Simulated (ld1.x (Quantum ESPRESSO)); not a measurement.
**Pseudopotential generation for W: TM, LDA (PW92)**

Aim: build the potential from the settings below, then test how well it stands in for the atom: other configurations, scattering, ghost states and the plane-wave cutoff that it needs.

Method: ld1.x (Quantum ESPRESSO) 7.5, LDA (PW92), scalar-relativistic.

### 1 The design

The settings as typed:

- element: tungsten (W, Z = 74)
- type: norm-conserving Troullier–Martins (Kleinman–Bylander form)
- frozen core: [Kr] 4d10 4f14
- valence charge: 14
- reference configuration: 5s2 5p6 5d4 6s2 6p0
- partial waves: 5p (bound): rc 1.30 bohr; 5d (bound): rc 2.75 bohr; 5s (bound): rc 1.30 bohr
- occupied shells without a wave: 6s
- local potential: the s channel
- core correction: not asked for

The nodes and maxima of the atom's own shells, from an earlier all-electron run, set the scale for the radii.

All-electron outer shells of the reference configuration (LDA (PW92), scalar-relativistic, ld1.x):

```tsv
shell	level (eV)	outermost node (bohr)	outermost maximum (bohr)
4d	-238.25	0.22	0.45
5s	-79.30	0.53	0.96
5p	-43.39	0.57	1.09
4f	-33.46	–	0.43
6s	-5.90	1.28	2.64
5d	-4.68	0.63	1.50
6p	-1.46	1.54	3.75
```

### 2 Generation

Input file W.in:

```
 &input
   title='W', zed=74., rel=1, dft='PW', iswitch=3,
   config='[Xe] 4f14 5d4 6s2 6p0',
   nld=3, rlderiv=3.00, eminld=-8.0, emaxld=5.0, deld=0.04
 /
 &inputp
   pseudotype=2, tm=.true., lloc=0,
   nlcc=.false.,
   file_pseudopw='W.UPF', file_wfcaegen='ae.wfc', file_wfcncgen='nc.wfc', file_beta='beta', file_chi='chi'
 /
3
5P  2  1   6.00   0.00  1.30  1.30  0.0
5D  3  2   4.00   0.00  2.75  2.75  0.0
5S  1  0   2.00   0.00  1.30  1.30  0.0
 &test
   configts(1)='5s2 5p6 5d4 6s2 6p0'
 /
```

Command:

```sh
$ ld1.x < W.in > W.out
```

Output in W.out (without the banner and most projector matrices):

```text
     Program LD1 v.7.5
     --------------------------- All-electron run ----------------------------

     W
     scalar relativistic calculation

     atomic number is 74.00
     dft =PW   lsd =0 sic =0 latt =0  beta=0.20 tr2=1.0E-14
     Exchange-correlation= PW
                           (   1   4   0   0   0   0   0)
     mesh =1273 r(mesh) =  99.08072 a.u. xmin = -7.00 dx = 0.01250
     1 Ry =  13.60569312 eV, c = 137.03599908

     n l     nl                  e(Ry)          e(Ha)          e(eV)
     1 0     1S 1( 2.00)     -5103.7240     -2551.8620    -69439.7028
     2 0     2S 1( 2.00)      -880.9785      -440.4892    -11986.3226
     2 1     2P 1( 6.00)      -770.7235      -385.3618    -10486.2276
     3 0     3S 1( 2.00)      -202.8579      -101.4290     -2760.0225
     3 1     3P 1( 6.00)      -170.2140       -85.1070     -2315.8792
     4 0     4S 1( 2.00)       -41.7991       -20.8996      -568.7063
     4 1     4P 1( 6.00)       -31.0871       -15.5435      -422.9614
     3 2     3D 1(10.00)      -132.6099       -66.3050     -1804.2500
     5 0     5S 1( 2.00)        -5.8283        -2.9142       -79.2981
     5 1     5P 1( 6.00)        -3.1888        -1.5944       -43.3859
     4 2     4D 1(10.00)       -17.5113        -8.7557      -238.2538
     4 3     4F 1(14.00)        -2.4594        -1.2297       -33.4614
     5 2     5D 1( 4.00)        -0.3439        -0.1720        -4.6793
     6 0     6S 1( 2.00)        -0.4339        -0.2169        -5.9032
     6 1     6P 1( 0.00)        -0.1075        -0.0538        -1.4629

     final scf error:  9.5E-15 reached in  31 iterations

     Etot =  -32266.189607 Ry,  -16133.094803 Ha, -439003.874037 eV

     Ekin =   35550.584431 Ry,   17775.292216 Ha,  483690.342117 eV
     Encl =  -79801.972058 Ry,  -39900.986029 Ha,-1085761.142435 eV
     Eh   =   12611.759538 Ry,    6305.879769 Ha,  171591.730010 eV
     Exc  =    -626.561517 Ry,    -313.280759 Ha,   -8524.803730 eV

     normalization and overlap integrals

     s(1S/1S) =  1.000000  <r> =   0.0184  <r2> =    0.0005  r(max) =   0.0115
     s(2S/2S) =  1.000000  <r> =   0.0776  <r2> =    0.0071  r(max) =   0.0661
     s(2P/2P) =  1.000000  <r> =   0.0695  <r2> =    0.0059  r(max) =   0.0541
     s(3S/3S) =  1.000000  <r> =   0.2012  <r2> =    0.0463  r(max) =   0.1865
     s(3P/3P) =  1.000000  <r> =   0.2014  <r2> =    0.0470  r(max) =   0.1842
     s(4S/4S) =  1.000000  <r> =   0.4498  <r2> =    0.2284  r(max) =   0.4204
     s(4P/4P) =  1.000000  <r> =   0.4783  <r2> =    0.2603  r(max) =   0.4419
     s(3D/3D) =  1.000000  <r> =   0.1824  <r2> =    0.0390  r(max) =   0.1490
     s(5S/5S) =  1.000000  <r> =   1.0662  <r2> =    1.2782  r(max) =   0.9593
     s(5P/5P) =  1.000000  <r> =   1.2492  <r2> =    1.7719  r(max) =   1.0870
     s(4D/4D) =  1.000000  <r> =   0.5116  <r2> =    0.3034  r(max) =   0.4531
     s(4F/4F) =  1.000000  <r> =   0.6078  <r2> =    0.4644  r(max) =   0.4257
     s(5D/5D) =  1.000000  <r> =   2.0692  <r2> =    5.2456  r(max) =   1.5045
     s(6S/6S) =  1.000000  <r> =   3.1581  <r2> =   11.3922  r(max) =   2.6404
     s(6P/6P) =  1.000000  <r> =   4.7126  <r2> =   26.0015  r(max) =   3.7469

     ------------------------ End of All-electron run ------------------------

     --------------------- Generating NC pseudopotential ---------------------

      Generating local pot.: lloc=0, matching radius rcloc =   1.3000

      Wfc   5P  rcut= 1.311  Using Troullier-Martins method

      Wfc   5D  rcut= 2.776  Using Troullier-Martins method

     ------------------- End of pseudopotential generation -------------------

     [... the all-electron block is printed once more ...]


     Computing logarithmic derivative in   3.01080
     Computing logarithmic derivative in   3.01080
     Computing the partial wave expansion
       no projector for channel:   0
     R is outside the sphere for l=    1 j= 0.00
     R is outside the sphere for l=    2 j= 0.00

     ---------------------- Testing the pseudopotential ----------------------

     W
     scalar relativistic calculation

     atomic number is 74.00   valence charge is 14.00
     dft =PW   lsd =0 sic =0 latt =0  beta=0.20 tr2=1.0E-14
     mesh =1273 r(mesh) =  99.08072 xmin = -7.00 dx = 0.01250

     n l     nl             e AE (Ry)        e PS (Ry)    De AE-PS (Ry)
     1 0     5S   1( 2.00)       -5.82830       -5.82834        0.00003
     2 1     5P   1( 6.00)       -3.18880       -3.18885        0.00004
     3 2     5D   1( 4.00)       -0.34392       -0.34392        0.00000
     2 0     6S   1( 2.00)       -0.43387       -0.45327        0.01940  !
     3 1     6P   1( 0.00)       -0.10752       -0.10866        0.00114

     eps = 7.7E-15  iter = 16

     Etot =  -32266.189607 Ry,  -16133.094803 Ha, -439003.874037 eV
     Etotps =  -135.840783 Ry,     -67.920391 Ha,   -1848.208003 eV

     Ekin =      40.748942 Ry,      20.374471 Ha,     554.417601 eV
     Encl =    -272.870768 Ry,    -136.435384 Ha,   -3712.595926 eV
     Ehrt =     107.245648 Ry,      53.622824 Ha,    1459.151373 eV
     Ecxc =     -14.408633 Ry,      -7.204317 Ha,    -196.039445 eV
     Epseu=       3.444028 Ry,       1.722014 Ha,      46.858393 eV

     ---------------------- End of pseudopotential test ----------------------
```

Run time: 2.4 s. Hardware: 1 thread of Neoverse-V1, shared host. This counts the later configuration tests of the new file too.

All-electron and pseudo partial waves u(r) = r·R(r), from the program's wave files:

| r (bohr) | 5d AE | 5d PS | 5p AE | 5p PS |
| --- | --- | --- | --- | --- |
| 0.138 | 0.1976 | 0.0028 | 0.3597 | 0.0234 |
| 0.275 | -0.1900 | 0.0216 | -0.2724 | 0.0947 |
| 0.413 | -0.3209 | 0.0685 | -0.5139 | 0.2195 |
| 0.550 | -0.1522 | 0.1472 | -0.0863 | 0.3984 |
| 0.688 | 0.1040 | 0.2547 | 0.4391 | 0.6204 |
| 0.825 | 0.3352 | 0.3778 | 0.8077 | 0.8384 |
| 0.963 | 0.5113 | 0.5022 | 0.9949 | 0.9916 |
| 1.100 | 0.6290 | 0.6102 | 1.0408 | 1.0394 |
| 1.238 | 0.6995 | 0.6918 | 0.9975 | 0.9975 |
| 1.375 | 0.7336 | 0.7408 | 0.9066 | 0.9066 |
| 1.513 | 0.7418 | 0.7593 | 0.7947 | 0.7947 |
| 1.650 | 0.7321 | 0.7526 | 0.6805 | 0.6805 |
| 1.788 | 0.7104 | 0.7284 | 0.5718 | 0.5718 |
| 1.925 | 0.6814 | 0.6941 | 0.4749 | 0.4749 |
| 2.062 | 0.6479 | 0.6553 | 0.3905 | 0.3905 |
| 2.200 | 0.6120 | 0.6153 | 0.3183 | 0.3183 |
| 2.338 | 0.5752 | 0.5763 | 0.2579 | 0.2579 |
| 2.475 | 0.5390 | 0.5392 | 0.2082 | 0.2082 |
| 2.613 | 0.5034 | 0.5034 | 0.1672 | 0.1672 |
| 2.750 | 0.4693 | 0.4693 | 0.1341 | 0.1341 |
| 2.888 | 0.4365 | 0.4365 | 0.1071 | 0.1071 |
| 3.025 | 0.4056 | 0.4056 | 0.0854 | 0.0854 |
| 3.162 | 0.3765 | 0.3765 | 0.0681 | 0.0681 |
| 3.300 | 0.3489 | 0.3489 | 0.0540 | 0.0540 |
| 3.438 | 0.3231 | 0.3231 | 0.0428 | 0.0428 |
| 3.575 | 0.2991 | 0.2991 | 0.0340 | 0.0340 |

(Continued in part 2 of 2.)
